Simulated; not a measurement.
# LiFeP (P4/nmm): equation of state

An exercise on one series of results from a longer session: the logs are not shown, and one member is left open.

Program: an electronic-structure code. Level of theory: DFT PBE, scalar-relativistic, plane waves, PAW. These are calculated values, not measurements.

## The starting structure

The structure is tetragonal, space group P4/nmm (No. 129). The conventional cell has a = 3.688 Å, b = 3.688 Å, c = 5.865 Å, α = 90.00°, β = 90.00°, γ = 90.00°. Li (site symmetry 4mm) has 5 P at 2.62 to 2.73 Å and 4 Fe at 2.74 Å as nearest neighbours. Fe (site symmetry -4m2) has 4 P at 2.21 Å as nearest neighbours. P (site symmetry 4mm) has 4 Fe at 2.21 Å and 5 Li at 2.62 to 2.73 Å as nearest neighbours.

Structure file:

```
CELL_PARAMETERS angstrom
3.68823 0.00000 0.00000
0.00000 3.68823 0.00000
0.00000 0.00000 5.86489
ATOMIC_POSITIONS crystal
Li 0.00000 0.50000 0.65382
Li 0.50000 0.00000 0.34618
Fe 0.00000 0.00000 0.00000
Fe 0.50000 0.50000 0.00000
P 0.50000 0.00000 0.79233
P 0.00000 0.50000 0.20767
```

This cell comes from an earlier session at PBE: 13.297 Å³/atom at 0.00 GPa, on a 12×12×8 mesh.

Volume factors to run: 0.980, 1.020, 0.960, 1.040.

Set-up of the first run:

input.yaml reads:

```yaml
crystal:
  lattice:
    - [3.6634807652, 0.0, 0.0]
    - [0.0, 3.6634807652, 0.0]
    - [0.0, 0.0, 5.8255286641]
  atoms:
    - { symbol: Li, position: [0.0, 0.5, 0.6538178776] }
    - { symbol: Li, position: [0.5, 0.0, 0.3461821224] }
    - { symbol: Fe, position: [0.0, 0.0, 0.0] }
    - { symbol: Fe, position: [0.5, 0.5, 0.0] }
    - { symbol: P, position: [0.5, 0.0, 0.7923279587] }
    - { symbol: P, position: [0.0, 0.5, 0.2076720413] }
basis:
  ecutwfc: 420
  ecutrho_ratio: 4
kpoints:
  mp_grid: { grid: [12, 12, 8] }
hamiltonian:
  xc: pbe
scf:
  occupations: { method: gaussian, width: 0.05 }
output:
  forces: true
  stress: true
  eigenvalues: true
relax:
  f_tol: 0.01
  max_steps: 40
  cell: { stress_tol: 0.1, fix: [volume] }
```

Run with:

```sh
> dft run input.yaml --threads 2 --pin off --max-ram 5120MiB --backend cpu --events-out ev --progress --plain --runs-dir out
```

Among the steps run: Volume × 0.980; Volume × 1.020; Volume × 0.960; Volume × 1.040.

One table of the session follows, with a row left open; its other results are not shown here.

It belongs to the step «The fit». 

| volume (Å³/atom) | energy (meV/atom) | pressure (GPa) |
| --- | --- | --- |
| 12.765 | 5.60 | 3.55 |
| 13.031 | ? | ? |
| 13.297 | 0.00 | 0.00 |
| 13.563 | 1.24 | -1.44 |
| 13.829 | 4.69 | -2.67 |

Estimate the missing values for volume (Å³/atom) = 13.031.

Worked estimate for «energy (meV/atom)». A straight line through the neighbours (12.765, 5.60) and (13.297, 0.00) gives 5.60 + (0.00 − 5.60) × (13.031 − 12.765) / (13.297 − 12.765) = 2.80; a parabola fitted to 3 rows on both sides gives 1.45.

The run gave: energy (meV/atom): 1.33; pressure (GPa): 1.68. In «energy (meV/atom)» the line misses by +1.47 and the parabola by +0.12.

Wall-clock times with 6 atoms in the input, where recorded: PBE fixed-volume relaxation (4 runs), 16 to 18 s each; PBE single point, 38 s. They ran on 2 threads of AMD EPYC 9R45 (Zen 5). The times give a sense of scale, and aren't a controlled comparison. The hosts were shared with other jobs. The program was a development build.
